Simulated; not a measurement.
**GeNH₅: a reaction over two bond lengths**

A grid of runs gives the map.

Method: RKS PBE0-D4/def2-TZVP; program: unnamed code.

**1. Reference run: GeNH5, relaxed**

Contents of input.yaml:

```yaml
crystal:
  periodic: [false, false, false]
  atoms:
    - { symbol: Ge, position_ang: [-1.298553, 0.059024, 0.706136] }
    - { symbol: "N", position_ang: [0.821334, -0.395291, 0.165715] }
    - { symbol: H, position_ang: [-0.049284, -0.212158, -0.825722] }
    - { symbol: H, position_ang: [-1.311115, -0.035717, -0.991786] }
    - { symbol: H, position_ang: [-0.89766, 1.615276, 0.563943] }
    - { symbol: H, position_ang: [1.183466, -1.35167, 0.202889] }
    - { symbol: H, position_ang: [1.551912, 0.320536, 0.178925] }
basis:
  gaussian: { orbitals: def2-TZVP }
hamiltonian:
  xc: pbe0
  dispersion: d4
output:
  forces: true
relax:
  f_tol: 0.02
  max_steps: 120
  constraints: [{ distance: [1, 2] }, { distance: [0, 1] }, { distance: [0, 2] }]
  escape_saddle: false
```

Launch:

```bash
> dft run input.yaml --threads 1 --pin off --max-ram 2560MiB --backend cpu --events-out ev --progress --plain --runs-dir out
```

Output, cut to the lines that bear on the results:

```text
Warning: RAYON_NUM_THREADS=1 ignored (pool sized by the plan → 1); use --threads N
[...]
Functional definition: PBE0
[...]
776 factors; their error is unknown
[...]
mean field -58079.43891446 eV, -2134.3800124489 hartree, gradient 1.3e-5 eV, S^2 0.000000; 0 other end points of the search recorded, 0 dependent functions left out
[...]
reference -58079.43893790 eV, -2134.3800133101 hartree; 22, 22 occupied and 87, 87 virtual orbitals, 776 factors
relax step   1: F+E_penalty+E_count = -58079.51457734 eV  Δ(F+E_penalty+E_count) = +0.000e0 eV  max|allowed force component| = 6.446e-1 eV/Å  Δτ_max = 0.0000 Å  (27 SCF iters, accepted)
[...]
relax step   4: F+E_penalty+E_count = -58079.53106573 eV  Δ(F+E_penalty+E_count) = -3.499e-4 eV  max|allowed force component| = 2.080e-2 eV/Å  Δτ_max = 0.0104 Å  (30 SCF iters, accepted)
[...]
relax step   5: F+E_penalty+E_count = -58079.53110157 eV  Δ(F+E_penalty+E_count) = -3.584e-5 eV  max|allowed force component| = 7.284e-3 eV/Å  Δτ_max = 0.0013 Å  (32 SCF iters, accepted)
  distance N 1 - H 2 held at 1.332089 Å   reaction = +3.3173e0 eV/Å
  distance Ge 0 - N 1 held at 2.234363 Å   reaction = +6.8894e-1 eV/Å
  distance Ge 0 - H 2 held at 1.995195 Å   reaction = -2.9592e-1 eV/Å
776 factors; their error is unknown
[...]
mean field -58079.45557339 eV, -2134.3806246533 hartree, gradient 2.2e-5 eV, S^2 0.000000; 1 other end points of the search recorded, 0 dependent functions left out
[...]
reference -58079.45559661 eV, -2134.3806255063 hartree; 22, 22 occupied and 87, 87 virtual orbitals, 776 factors
Total energy: -58079.53112478 eV, -2134.3834011155 hartree
Atom 0 at    -1.300938     0.065271     0.694861 Å, force     0.465360    -0.101418     0.064167 eV/Å
Atom 1 at     0.823877    -0.394796     0.179230 Å, force    -2.794478     0.599051    -2.330873 eV/Å
Atom 2 at    -0.034999    -0.211160    -0.822303 Å, force     2.329006    -0.498562     2.270871 eV/Å
Atom 3 at    -1.316549    -0.032516    -0.978951 Å, force    -0.002285    -0.000177    -0.000582 eV/Å
Atom 4 at    -0.893930     1.599649     0.560455 Å, force     0.001393     0.000535     0.000799 eV/Å
Atom 5 at     1.180091    -1.337119     0.196500 Å, force    -0.000945    -0.006713    -0.001478 eV/Å
Atom 6 at     1.542547     0.310672     0.170309 Å, force     0.001949     0.007284    -0.002904 eV/Å
Dipole moment:     0.464464    -0.138095    -0.115591 e Å
```

Wall time 18 s (1 thread of Arm Neoverse V2, shared host); peak memory 0.17 GiB.

The steps of the relaxation:

| step | energy from step 1 (eV) | largest force component (eV/Å) |
| --- | --- | --- |
| 1 | 0.0000 | 0.6446 |
| 2 | -0.0153 | 0.1491 |
| 3 | -0.0161 | 0.0381 |
| 4 | -0.0165 | 0.0208 |
| 5 | -0.0165 | 0.0073 |

Close pairs (by a distance rule), those that changed most:

| bond | before (Å) | after (Å) | change (Å) |
| --- | --- | --- | --- |
| Ge1–H4 | 1.701 | 1.677 | -0.024 |
| Ge1–H5 | 1.613 | 1.593 | -0.020 |
| N2–H7 | 1.023 | 1.007 | -0.016 |
| N2–H6 | 1.023 | 1.008 | -0.016 |
| Ge1–N2 | 2.234 | 2.234 | +0.000 |

**2. The grid**

- distance N2–H3 (bond that forms): 9 values from 0.918 to 2.718 Å
- distance Ge1–H3 (bond that breaks): 9 values from 1.359 to 2.559 Å

Relaxed at each point: all other coordinates. Energies count from a guessed transition structure relaxed with its forming and breaking bonds held. Points are written as (first, second).

Below, 3 of the grid's runs; all are launched alike.

**3. Grid point (2.174 Å, 1.359 Å)**

Contents of input.yaml:

```yaml
crystal:
  periodic: [false, false, false]
  atoms:
    - { symbol: Ge, position_ang: [-0.886512, -0.124193, 0.514503] }
    - { symbol: "N", position_ang: [0.911203, -0.434528, 0.211325] }
    - { symbol: H, position_ang: [-0.999093, -0.341394, -0.822295] }
    - { symbol: H, position_ang: [-0.978256, 0.362248, -1.260001] }
    - { symbol: H, position_ang: [-0.913888, 1.460744, 0.448914] }
    - { symbol: H, position_ang: [1.286917, -1.243793, 0.681532] }
    - { symbol: H, position_ang: [1.579731, 0.320915, 0.226121] }
basis:
  gaussian: { orbitals: def2-TZVP }
hamiltonian:
  xc: pbe0
  dispersion: d4
output:
  forces: true
relax:
  f_tol: 0.02
  max_steps: 50
  escape_saddle: false
  constraints: [{ distance: [1, 2] }, { distance: [0, 2] }]
scf:
  lower_state_search: "off"
```

Launch:

```bash
> dft run input.yaml --threads 1 --pin off --max-ram 2560MiB --backend cpu --events-out ev --progress --plain --runs-dir out
```

Output:

```text
Warning: RAYON_NUM_THREADS=1 ignored (pool sized by the plan → 1); use --threads N
The last accepted step is kept in <dir> (removed where the run ends without a failure and the disk answers)
Engine: dft, aarch64-unknown-linux-gnu
Functional definition: PBE0
  parameter a = 0.25
  parameter kappa = 0.804
  parameter beta = 0.06672455060314922
  exchange = (1 - a)*pbe_x(kappa = kappa, mu = beta*pi^2/3) + a*exact_x
  correlation = pbe_c(beta = beta)
these checks for a lower state are left out or cut short: stability, starts, cluster_reference, orbital_swaps, neighbouring_geometries, increment
776 factors; their error is unknown
mean field evaluation 1: about -58071.2352 eV, gradient 6.1e1 eV
mean field evaluation 2: about -58042.8897 eV, gradient 1.1e2 eV
mean field evaluation 4: about -58078.0543 eV, gradient 2.9e0 eV
mean field evaluation 8: about -58078.0805 eV, gradient 7.4e-2 eV
mean field evaluation 16: about -58078.3506 eV, gradient 1.6e-4 eV
mean field -58078.35056733 eV, -2134.3400164294 hartree, gradient 4.1e-6 eV, S^2 0.000000; 0 other end points of the search recorded, 0 dependent functions left out
the calculation of the forces begins
reference -58078.35059187 eV, -2134.3400173312 hartree; 22, 22 occupied and 87, 87 virtual orbitals, 776 factors
relax step   1: F+E_penalty+E_count = -58078.42544726 eV  Δ(F+E_penalty+E_count) = +0.000e0 eV  max|allowed force component| = 1.265e-1 eV/Å  Δτ_max = 0.0000 Å  (16 SCF iters, accepted)
  distance N 1 - H 2 held at 2.174000 Å   reaction = -8.5519e-1 eV/Å
  distance Ge 0 - H 2 held at 1.359000 Å   reaction = -7.1849e0 eV/Å
these checks for a lower state are left out or cut short: stability, starts, cluster_reference, orbital_swaps, neighbouring_geometries, increment
776 factors; their error is unknown
mean field -58078.35606625 eV, -2134.3402185110 hartree, gradient 9.7e-7 eV, S^2 0.000000; 0 other end points of the search recorded, 0 dependent functions left out
the calculation of the forces begins
reference -58078.35609078 eV, -2134.3402194126 hartree; 22, 22 occupied and 87, 87 virtual orbitals, 776 factors
relax step   2: F+E_penalty+E_count = -58078.43093247 eV  Δ(F+E_penalty+E_count) = -5.485e-3 eV  max|allowed force component| = 6.810e-2 eV/Å  Δτ_max = 0.0501 Å  (21 SCF iters, accepted)
  distance N 1 - H 2 held at 2.174000 Å   reaction = -9.3820e-1 eV/Å
  distance Ge 0 - H 2 held at 1.359000 Å   reaction = -7.0525e0 eV/Å
these checks for a lower state are left out or cut short: stability, starts, cluster_reference, orbital_swaps, neighbouring_geometries, increment
776 factors; their error is unknown
mean field evaluation 32: about -58078.3576 eV, gradient 9.6e-7 eV
mean field -58078.35755652 eV, -2134.3402732776 hartree, gradient 9.9e-7 eV, S^2 0.000000; 0 other end points of the search recorded, 0 dependent functions left out
the calculation of the forces begins
reference -58078.35758104 eV, -2134.3402741786 hartree; 22, 22 occupied and 87, 87 virtual orbitals, 776 factors
relax step   3: F+E_penalty+E_count = -58078.43224500 eV  Δ(F+E_penalty+E_count) = -1.313e-3 eV  max|allowed force component| = 3.761e-2 eV/Å  Δτ_max = 0.0098 Å  (22 SCF iters, accepted)
  distance N 1 - H 2 held at 2.174000 Å   reaction = -9.5759e-1 eV/Å
  distance Ge 0 - H 2 held at 1.359000 Å   reaction = -7.0427e0 eV/Å
these checks for a lower state are left out or cut short: stability, starts, cluster_reference, orbital_swaps, neighbouring_geometries, increment
776 factors; their error is unknown
mean field -58078.35890526 eV, -2134.3403228426 hartree, gradient 9.8e-7 eV, S^2 0.000000; 0 other end points of the search recorded, 0 dependent functions left out
the calculation of the forces begins
reference -58078.35892973 eV, -2134.3403237420 hartree; 22, 22 occupied and 87, 87 virtual orbitals, 776 factors
relax step   4: F+E_penalty+E_count = -58078.43326405 eV  Δ(F+E_penalty+E_count) = -1.019e-3 eV  max|allowed force component| = 4.836e-2 eV/Å  Δτ_max = 0.0192 Å  (21 SCF iters, accepted)
  distance N 1 - H 2 held at 2.174000 Å   reaction = -1.0084e0 eV/Å
  distance Ge 0 - H 2 held at 1.359000 Å   reaction = -7.0048e0 eV/Å
these checks for a lower state are left out or cut short: stability, starts, cluster_reference, orbital_swaps, neighbouring_geometries, increment
776 factors; their error is unknown
mean field -58078.35921683 eV, -2134.3403342929 hartree, gradient 9.9e-7 eV, S^2 0.000000; 0 other end points of the search recorded, 0 dependent functions left out
the calculation of the forces begins
reference -58078.35924129 eV, -2134.3403351915 hartree; 22, 22 occupied and 87, 87 virtual orbitals, 776 factors
relax step   5: F+E_penalty+E_count = -58078.43346019 eV  Δ(F+E_penalty+E_count) = -1.961e-4 eV  max|allowed force component| = 3.928e-2 eV/Å  Δτ_max = 0.0070 Å  (22 SCF iters, accepted)
  distance N 1 - H 2 held at 2.174000 Å   reaction = -1.0095e0 eV/Å
  distance Ge 0 - H 2 held at 1.359000 Å   reaction = -6.9964e0 eV/Å
these checks for a lower state are left out or cut short: stability, starts, cluster_reference, orbital_swaps, neighbouring_geometries, increment
776 factors; their error is unknown
mean field -58078.35920577 eV, -2134.3403338864 hartree, gradient 1.3e-6 eV, S^2 0.000000; 0 other end points of the search recorded, 0 dependent functions left out
the calculation of the forces begins
reference -58078.35923022 eV, -2134.3403347849 hartree; 22, 22 occupied and 87, 87 virtual orbitals, 776 factors
relax step   6: F+E_penalty+E_count = -58078.43345651 eV  Δ(F+E_penalty+E_count) = +3.686e-6 eV  max|allowed force component| = 4.519e-2 eV/Å  Δτ_max = 0.0017 Å  (13 SCF iters, rejected (line search))
  distance N 1 - H 2 held at 2.174000 Å   reaction = -1.0039e0 eV/Å
  distance Ge 0 - H 2 held at 1.359000 Å   reaction = -6.9958e0 eV/Å
these checks for a lower state are left out or cut short: stability, starts, cluster_reference, orbital_swaps, neighbouring_geometries, increment
776 factors; their error is unknown
mean field -58078.35927451 eV, -2134.3403364125 hartree, gradient 1.1e-6 eV, S^2 0.000000; 0 other end points of the search recorded, 0 dependent functions left out
the calculation of the forces begins
reference -58078.35929896 eV, -2134.3403373111 hartree; 22, 22 occupied and 87, 87 virtual orbitals, 776 factors
relax step   7: F+E_penalty+E_count = -58078.43351121 eV  Δ(F+E_penalty+E_count) = -5.102e-5 eV  max|allowed force component| = 1.326e-2 eV/Å  Δτ_max = 0.0008 Å  (14 SCF iters, accepted)
  distance N 1 - H 2 held at 2.174000 Å   reaction = -9.9262e-1 eV/Å
  distance Ge 0 - H 2 held at 1.359000 Å   reaction = -6.9997e0 eV/Å
Total energy: -58078.43353566 eV, -2134.3430654593 hartree
Atom 0 at    -0.881632    -0.120541     0.513874 Å, force     0.703889     1.182639     6.866173 eV/Å
Atom 1 at     0.909013    -0.444817     0.178099 Å, force     0.890884    -0.050426     0.448462 eV/Å
Atom 2 at    -1.020868    -0.350148    -0.818332 Å, force    -1.592636    -1.137766    -7.314457 eV/Å
Atom 3 at    -0.927426     0.371070    -1.239039 Å, force     0.003763     0.001265     0.005179 eV/Å
Atom 4 at    -0.937484     1.458667     0.454758 Å, force    -0.001241     0.000566    -0.003496 eV/Å
Atom 5 at     1.281354    -1.225414     0.698544 Å, force    -0.001762    -0.000641     0.000820 eV/Å
Atom 6 at     1.577146     0.311181     0.212197 Å, force    -0.002898     0.004363    -0.002680 eV/Å
Dipole moment:     0.102678     0.054171    -0.051787 e Å
Checks for a lower state left out: stability, starts, cluster_reference, orbital_swaps, neighbouring_geometries, increment
```

It took 15 s on 1 thread of Arm Neoverse V2, shared host; peak memory 0.17 GiB.

The steps of the relaxation:

| step | energy from step 1 (eV) | largest force component (eV/Å) |
| --- | --- | --- |
| 1 | 0.0000 | 0.1265 |
| 2 | -0.0055 | 0.0681 |
| 3 | -0.0068 | 0.0376 |
| 4 | -0.0078 | 0.0484 |
| 5 | -0.0080 | 0.0393 |
| 6 | -0.0080 | 0.0452 |
| 7 | -0.0081 | 0.0133 |

Close pairs (by a distance rule), those that changed most:

| bond | before (Å) | after (Å) | change (Å) |
| --- | --- | --- | --- |
| H3–H4 | 0.829 | 0.840 | +0.011 |
| Ge1–H5 | 1.587 | 1.581 | -0.005 |
| Ge1–N2 | 1.849 | 1.850 | +0.001 |
| N2–H6 | 1.009 | 1.009 | +0.001 |
| N2–H7 | 1.009 | 1.010 | +0.001 |
| Ge1–H3 | 1.359 | 1.359 | +0.000 |

Energy on the map's scale: 106 kJ/mol.

(Continued in part 2 of 2.)
